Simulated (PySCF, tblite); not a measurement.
**C₃H₁₀BNO₂Si₂: geometry, infrared bands and NMR shifts**

Wanted: the infrared bands and NMR shifts of C₃H₁₀BNO₂Si₂ (`[SiH3]N([SiH3])[B@H-]1OC=CC=[O+]1`), by calculation.

Programs: tblite 0.8.0 and PySCF 2.14.0, with density-fitted response routines of our own. Each step states its level of theory. These are calculated values for one molecule in the gas phase, unless marked as measured. Atoms count from 0, in the outputs and in this text.

## 1. Starting geometry

19 atoms, charge 0, multiplicity 1; geometry from: force field or distance geometry start.

Bonds of the start (Å): Si0–N1 1.79, N1–Si2 1.80, N1–B3 1.55, B3–O4 1.50, O4–C5 1.40, C5–C6 1.34, C6–C7 1.47, C7–O8 1.27, O8–B3 1.51, Si0–H9 1.46, Si0–H10 1.47, Si0–H11 1.48, Si2–H12 1.48, Si2–H13 1.46, Si2–H14 1.48, B3–H15 1.21, C5–H16 1.08, C6–H17 1.08, C7–H18 1.08.

## 2. Optimising the geometry with GFN2-xTB

The job: settings as JSON, then the geometry in Å.

```
{"job": {"kind": "relax", "xc": "GFN2-xTB", "basis": "xTB"}, "charge": 0, "multiplicity": 1}
Si    -1.355000     0.718400    -1.397800
N     -1.260400    -0.737100    -0.363100
Si    -2.477000    -0.582700     0.950800
B      0.156400    -0.874900     0.255800
O      1.166800    -1.157600    -0.811700
C      2.440500    -0.588400    -0.796500
C      2.741700     0.387500     0.064300
C      1.704800     0.893800     0.982800
O      0.553200     0.352700     1.045800
H     -0.359400     0.643000    -2.460200
H     -1.133100     1.932900    -0.599600
H     -2.702700     0.789200    -2.007600
H     -2.235500     0.636000     1.749200
H     -2.427100    -1.755800     1.826300
H     -3.831000    -0.487700     0.352000
H      0.173100    -1.812600     1.022800
H      3.194800    -0.928100    -1.492600
H      3.725100     0.826700     0.070400
H      1.915100     1.753600     1.601400
```

Started as:

```sh
$ OMP_NUM_THREADS=1 python probes_run.py task.json out
```

This one command runs all jobs of the session in turn.

The log of the run:

```text
step      E/eV     max force
  0    -743.69915    4.888
  1    -744.26352    1.949
  2    -744.36318    0.981
  3    -744.42420    0.619
  4    -744.45734    0.406
  5    -744.47736    0.386
  6    -744.50828    0.388
  7    -744.52820    0.424
  8    -744.55455    0.509
  9    -744.58118    0.556
 10    -744.60906    0.450
 11    -744.62887    0.296
 12    -744.64405    0.278
 13    -744.65765    0.249
 14    -744.66867    0.259
 15    -744.67719    0.241
 16    -744.68454    0.225
 17    -744.69112    0.223
 18    -744.69750    0.196
 19    -744.70340    0.188
 20    -744.70894    0.204
 21    -744.71474    0.234
 22    -744.72071    0.197
 23    -744.72630    0.238
 24    -744.73154    0.213
 25    -744.73650    0.220
 26    -744.74109    0.209
 27    -744.74546    0.168
 28    -744.74985    0.217
 29    -744.75422    0.205
 30    -744.75848    0.151
 31    -744.76238    0.119
 32    -744.76592    0.160
 33    -744.76936    0.146
 34    -744.77271    0.186
 35    -744.77596    0.166
 36    -744.77893    0.144
 37    -744.78124    0.165
 38    -744.78301    0.130
 39    -744.78452    0.076
 40    -744.78593    0.101
 41    -744.78730    0.122
 42    -744.78894    0.135
 43    -744.79055    0.122
 44    -744.79241    0.129
 45    -744.79451    0.117
 46    -744.79631    0.092
 47    -744.79753    0.082
 48    -744.79856    0.085
 49    -744.79972    0.079
 50    -744.80092    0.081
 51    -744.80183    0.063
 52    -744.80253    0.060
 53    -744.80333    0.066
 54    -744.80471    0.087
 55    -744.80666    0.112
 56    -744.80881    0.105
 57    -744.81083    0.101
 58    -744.81302    0.100
 59    -744.81581    0.131
 60    -744.81931    0.194
 61    -744.82219    0.157
 62    -744.82549    0.111
 63    -744.82769    0.098
 64    -744.82964    0.093
 65    -744.83175    0.106
 66    -744.83334    0.130
 67    -744.83462    0.106
 68    -744.83589    0.079
 69    -744.83699    0.073
 70    -744.83778    0.062
 71    -744.83829    0.068
 72    -744.83870    0.048
 73    -744.83910    0.046
 74    -744.83948    0.039
 75    -744.83980    0.041
 76    -744.84010    0.039
 77    -744.84046    0.040
 78    -744.84088    0.064
 79    -744.84131    0.065
 80    -744.84164    0.050
 81    -744.84186    0.033
 82    -744.84203    0.032
 83    -744.84223    0.033
 84    -744.84249    0.041
 85    -744.84278    0.039
 86    -744.84308    0.051
 87    -744.84338    0.058
 88    -744.84372    0.046
 89    -744.84416    0.058
 90    -744.84467    0.058
 91    -744.84529    0.093
 92    -744.84616    0.130
 93    -744.84740    0.142
 94    -744.84878    0.104
 95    -744.84994    0.084
 96    -744.85067    0.054
 97    -744.85114    0.058
 98    -744.85185    0.075
 99    -744.85301    0.103
100    -744.85459    0.100
101    -744.85586    0.062
102    -744.85614    0.094
103    -744.85647    0.053
104    -744.85683    0.030
105    -744.85702    0.029
106    -744.85748    0.027
107    -744.85765    0.029
108    -744.85783    0.027
109    -744.85794    0.031
110    -744.85810    0.026
111    -744.85824    0.018
112    -744.85833    0.019
113    -744.85840    0.017
114    -744.85849    0.021
115    -744.85860    0.021
116    -744.85875    0.025
117    -744.85895    0.037
118    -744.85921    0.042
119    -744.85948    0.036
120    -744.85973    0.034
121    -744.85998    0.036
122    -744.86027    0.040
123    -744.86064    0.040
124    -744.86117    0.056
125    -744.86191    0.076
126    -744.86279    0.079
127    -744.86366    0.063
128    -744.86433    0.065
129    -744.86479    0.060
130    -744.86524    0.048
131    -744.86567    0.040
132    -744.86601    0.042
133    -744.86643    0.050
134    -744.86691    0.052
135    -744.86739    0.039
136    -744.86777    0.031
137    -744.86806    0.044
138    -744.86830    0.061
139    -744.86858    0.043
140    -744.86886    0.037
141    -744.86910    0.040
142    -744.86940    0.038
143    -744.86971    0.041
144    -744.86998    0.036
145    -744.87016    0.028
146    -744.87025    0.022
147    -744.87029    0.013
148    -744.87032    0.011
149    -744.87034    0.011
150    -744.87036    0.010
151    -744.87038    0.008
```

Step by step: (not every step is listed)

```csv
step,energy from step 0 (eV),largest force (eV/Å)
0,0.0000,4.8881
1,-0.5644,1.9494
2,-0.6640,0.9811
3,-0.7251,0.6193
4,-0.7582,0.4062
5,-0.7782,0.3863
6,-0.8091,0.3876
7,-0.8290,0.4241
8,-0.8554,0.5088
21,-1.0156,0.2341
34,-1.0736,0.1861
47,-1.0984,0.0818
60,-1.1202,0.1937
73,-1.1399,0.0455
86,-1.1439,0.0509
99,-1.1539,0.1031
112,-1.1592,0.0191
125,-1.1628,0.0762
138,-1.1691,0.0615
146,-1.1711,0.0219
147,-1.1711,0.0129
148,-1.1712,0.0106
149,-1.1712,0.0112
150,-1.1712,0.0100
151,-1.1712,0.0079
```

Close pairs (by a distance rule), those that changed most:

```csv
bond,before (Å),after (Å),change (Å)
O4–C5,1.395,1.267,-0.128
C6–C7,1.475,1.388,-0.086
Si0–N1,1.788,1.729,-0.060
N1–B3,1.552,1.494,-0.058
N1–Si2,1.797,1.741,-0.057
C5–C6,1.336,1.389,+0.053
B3–O4,1.497,1.538,+0.041
B3–H15,1.212,1.182,-0.030
```

The final coordinates are the input of the step that follows.

## 3. Infrared spectrum with GFN2-xTB

The job: settings as JSON, then the geometry in Å.

```
{"job": {"kind": "ir", "xc": "GFN2-xTB", "basis": "xTB"}, "charge": 0, "multiplicity": 1}
Si    -0.920618     0.919379    -1.101977
N     -1.063744    -0.276357     0.138075
Si    -2.598749    -0.837972     0.736175
B      0.174895    -0.782769     0.802150
O      1.075342    -1.392046    -0.285663
C      1.989242    -0.697441    -0.821744
C      2.427317     0.532273    -0.348514
C      1.821131     1.015463     0.803350
O      0.896339     0.421511     1.433569
H     -0.081671     0.414085    -2.203864
H     -0.265160     2.137273    -0.587567
H     -2.261906     1.232187    -1.578063
H     -2.978911    -0.070374     1.930322
H     -2.496034    -2.262714     1.051722
H     -3.579389    -0.631918    -0.332858
H      0.011440    -1.593885     1.645552
H      2.464963    -1.145233    -1.696599
H      3.216183     1.073137    -0.836552
H      2.159527     1.954652     1.245022
```

The log of the run:

```text
mode    cm-1     km/mol
  1     -11.5      1.78
  2      34.6      1.64
  3     101.9      5.12
  4     129.9      1.25
  5     172.0      0.41
  6     194.4      1.10
  7     217.0      0.56
  8     267.2      1.63
  9     320.5      1.44
 10     377.3      2.95
 11     468.1     38.60
 12     496.1     57.28
 13     524.0      1.68
 14     572.3     12.83
 15     575.0     21.68
 16     576.5     14.40
 17     592.3     63.20
 18     606.2    134.29
 19     666.9      6.42
 20     715.6      8.36
 21     760.8      6.96
 22     765.2     68.40
 23     773.8     28.70
 24     781.6    343.66
 25     793.8    227.84
 26     809.0    579.39
 27     837.6    377.19
 28     862.1     17.85
 29     912.6      3.89
 30     933.7      0.03
 31     985.9    268.68
 32    1000.6     41.50
 33    1035.1    365.47
 34    1083.1     91.21
 35    1113.1    238.84
 36    1118.1      4.63
 37    1292.3     12.17
 38    1319.2     25.67
 39    1400.3     78.12
 40    1460.5    531.74
 41    1595.1    178.13
 42    2128.3    357.84
 43    2159.9    211.33
 44    2185.4    365.11
 45    2221.7    254.81
 46    2247.3    249.83
 47    2304.0    365.05
 48    2545.4    187.40
 49    2949.9     38.43
 50    2953.7     18.33
 51    3152.3      5.26
```

The strongest bands and the atoms that carry them (share of the mass-weighted mode):

```csv
cm⁻¹,km/mol,atoms
782,343.7,"H13 26 %, H14 23 %, H11 23 %, H10 15 %"
809,579.4,"H10 32 %, H9 31 %, H14 12 %"
838,377.2,"H11 21 %, H10 21 %, H9 19 %, H14 10 %"
1035,365.5,"N1 53 %, B3 29 %"
1460,531.7,"C6 47 %, C5 22 %, C7 21 %"
2128,357.8,"H10 67 %, H9 29 %"
2185,365.1,H12 95 %
2304,365.1,H11 95 %
```

## 4. Shielding tensors: PBE0/pcSseg-1

Settings changed since step 3:

```diff
@@ -1,2 +1,2 @@
-{"job": {"kind": "ir", "xc": "GFN2-xTB", "basis": "xTB"}, "charge": 0, "multiplicity": 1}
+{"job": {"kind": "nmr", "xc": "PBE0", "basis": "pcSseg-1"}, "charge": 0, "multiplicity": 1}
 Si    -0.920618     0.919379    -1.101977
```

Method: GIAO PBE0/pcSseg-1 NMR shielding, non-relativistic, gas phase.

The log of the run:

```text
coarse grid: 17032 points
cycle   1  E = -928.5319927555  dE =  1.384e+00  |g| = 8.740e-01  |ddm| = 4.001e+00
cycle   2  E = -928.0997360978  dE =  4.323e-01  |g| = 1.684e+00  |ddm| = 2.009e+00
cycle   3  E = -928.6771762510  dE = -5.774e-01  |g| = 1.781e-01  |ddm| = 1.525e+00
cycle   4  E = -928.6844783675  dE = -7.302e-03  |g| = 6.540e-02  |ddm| = 2.210e-01
cycle   5  E = -928.6854774529  dE = -9.991e-04  |g| = 1.540e-02  |ddm| = 6.082e-02
cycle   6  E = -928.6855253142  dE = -4.786e-05  |g| = 6.163e-03  |ddm| = 1.688e-02
cycle   7  E = -928.6855322621  dE = -6.948e-06  |g| = 1.598e-03  |ddm| = 5.340e-03
final grid: 155816 points
cycle   8  E = -928.7507848836  dE = -4.279e-05  |g| = 1.154e-02  |ddm| = 3.531e-02
cycle   9  E = -928.7507341193  dE =  5.076e-05  |g| = 2.012e-02  |ddm| = 1.952e-02
cycle  10  E = -928.7508083940  dE = -7.427e-05  |g| = 1.755e-03  |ddm| = 1.394e-02
cycle  11  E = -928.7508091175  dE = -7.236e-07  |g| = 3.436e-04  |ddm| = 2.129e-03
cycle  12  E = -928.7508091357  dE = -1.815e-08  |g| = 1.996e-04  |ddm| = 4.258e-04
cycle  13  E = -928.7508091439  dE = -8.239e-09  |g| = 2.721e-05  |ddm| = 1.622e-04
cycle  14  E = -928.7508091441  dE = -1.673e-10  |g| = 7.644e-06  |ddm| = 3.916e-05
converged SCF energy = -928.7508091441

GIAO shielding tensors (ppm)
atom      isotropic    diamagn.    paramagn.     s11        s22        s33       span
  0 Si     405.733     882.579    -476.846    367.717    384.608    464.874     97.158
  1 N      215.108     332.522    -117.413    121.183    256.893    267.248    146.065
  2 Si     392.833     879.556    -486.723    338.596    372.631    467.273    128.677
  3 B      100.371     192.228     -91.857     87.211     94.060    119.841     32.630
  4 O       52.583     399.904    -347.322   -165.494    -27.353    350.595    516.089
  5 C        5.450     247.542    -242.093    -99.432     -4.889    120.671    220.103
  6 C       80.765     261.997    -181.232    -30.055    112.962    159.388    189.443
  7 C        5.256     247.615    -242.359   -100.085     -4.882    120.733    220.818
  8 O       48.913     400.201    -351.289   -169.445    -34.447    350.631    520.075
  9 H       27.641      32.195      -4.553     24.272     26.375     32.277      8.005
 10 H       27.687      32.114      -4.426     24.411     26.312     32.338      7.927
 11 H       27.034      31.178      -4.144     23.072     25.865     32.164      9.092
 12 H       26.685      28.811      -2.126     22.568     24.676     32.812     10.244
 13 H       26.646      28.966      -2.320     22.993     25.165     31.780      8.788
 14 H       26.918      29.283      -2.364     23.253     25.722     31.780      8.527
 15 H       27.659      31.924      -4.266     25.271     26.939     30.766      5.495
 16 H       23.703      28.678      -4.975     21.227     24.858     25.025      3.798
 17 H       25.983      31.470      -5.486     24.190     26.871     26.889      2.699
 18 H       23.657      28.773      -5.116     21.208     24.800     24.963      3.755
```

Run time: 92 s. Hardware: 1 thread of Arm Neoverse N1, shared host; peak memory 0.97 GiB.

Shifts follow as δ = σ(reference) − σ, with reference shieldings (ppm) from runs at the same level and on the same kind of geometry: 1H TMS 31.72, 13C TMS 186.9, 29Si TMS 349.2, 15N NH3 267.7, 17O H2O 336.1, 11B BF3·OEt2 100.1. The references are single molecules in the gas phase, so shifts against H2O, NH3, PH3, H3PO4 or CFCl3 are not on the usual liquid scales and can be off by tens of ppm. Atoms listed in one row are averaged.

```csv
atoms,environment,σ (ppm),δ (ppm),δ scaled to CDCl3
"C5, C7",alkene carbon bearing oxygen,5.4,181.6,175.3
C6,β carbon of an enol-ether or enamine type C=C,80.8,106.2,101.7
"H16, H18",hydrogen on an alkene carbon bearing oxygen,23.68,8.04,7.68
H17,hydrogen on a β carbon of an enol-ether or enamine type C=C,25.98,5.73,5.51
"H9, H10, H11, H12, H13, H14",hydrogen on a silicon bonded to N,27.10,4.62,–
H15,"hydrogen on a boron bonded to N, 2 O, in a 6-membered ring",27.66,4.06,–
"Si0, Si2","silicon bonded to N, 3 H",399.3,-50.1,–
N1,"nitrogen bonded to B, 2 Si",215.1,52.6,–
B3,"boron bonded to N, 2 O, H, in a 6-membered ring",100.4,-0.3,–
"O4, O8","oxygen bonded to C, B, in a 6-membered ring",50.7,285.3,–
```

The scaled column applies a straight-line fit of computed shieldings to shifts measured in CDCl3 (root-mean-square error 0.16 ppm for H, 1.9 ppm for C).

Charges from the same density, by scheme (e):

```csv
atoms,Mulliken,IAO,Hirshfeld,ESP fit
"Si0, Si2",0.60,0.74,0.33,0.53
N1,-0.97,-0.84,-0.33,-0.65
B3,0.63,0.23,0.12,0.97
"O4, O8",-0.41,-0.30,-0.10,-0.60
"C5, C7",0.27,0.20,0.12,0.69
C6,-0.29,-0.34,-0.11,-0.95
```

Mayer bond orders: Si0–N1 0.97, N1–Si2 0.91, N1–B3 0.89, B3–O4 0.67, O4–C5 1.40, C5–C6 1.38, C6–C7 1.38, C7–O8 1.40, O8–B3 0.67.

Ring of atoms B3, O4, C5, C6, C7, O8: NICS(0) 1.5, NICS(1) -1.6, NICS(1)zz -0.6 ppm (means of both faces).

## 5. What came out

| quantity | value |
| --- | --- |
| strongest single infrared mode (GFN2-xTB) | 809 cm⁻¹, 579 km/mol |
| zero-point energy (GFN2-xTB) | 77.3 kcal/mol |
| 13C shifts against TMS (PBE0/pcSseg-1, means over atoms taken as alike) | 181.6, 106.2 ppm |
| 1H shifts against TMS (PBE0/pcSseg-1, means over atoms taken as alike) | 8.04, 5.73, 4.62, 4.06 ppm |
| 29Si shifts against TMS (PBE0/pcSseg-1, means over atoms taken as alike) | -50.1 ppm |
| 15N shifts against NH3 (PBE0/pcSseg-1) | 52.6 ppm |
| 11B shifts against BF3·OEt2 (PBE0/pcSseg-1) | -0.3 ppm |
| 17O shifts against H2O (PBE0/pcSseg-1, means over atoms taken as alike) | 285.3 ppm |

**Reading.** Relaxing lowered the energy by 1.171 eV in 151 steps; the close pair that moved most is O4–C5, from 1.395 to 1.267 Å. The lowest mode is slightly imaginary (12i cm⁻¹), a soft motion within the noise of the Hessian, so the minimum is not strictly shown. The strongest single mode, at 809 cm⁻¹, is carried by H10, H9, H14. Unscaled tight-binding wavenumbers are off by several per cent, some by more. Its intensities can rank the bands wrongly. The most deshielded carbon is C5, C7 (mean) (alkene carbon bearing oxygen), at 181.6 ppm: an sp2 carbon further deshielded by the attached heteroatom. At PBE0/pcSseg-1: The widest tensor belongs to O4, O8: span 518 ppm, with a paramagnetic part of -349 ppm.
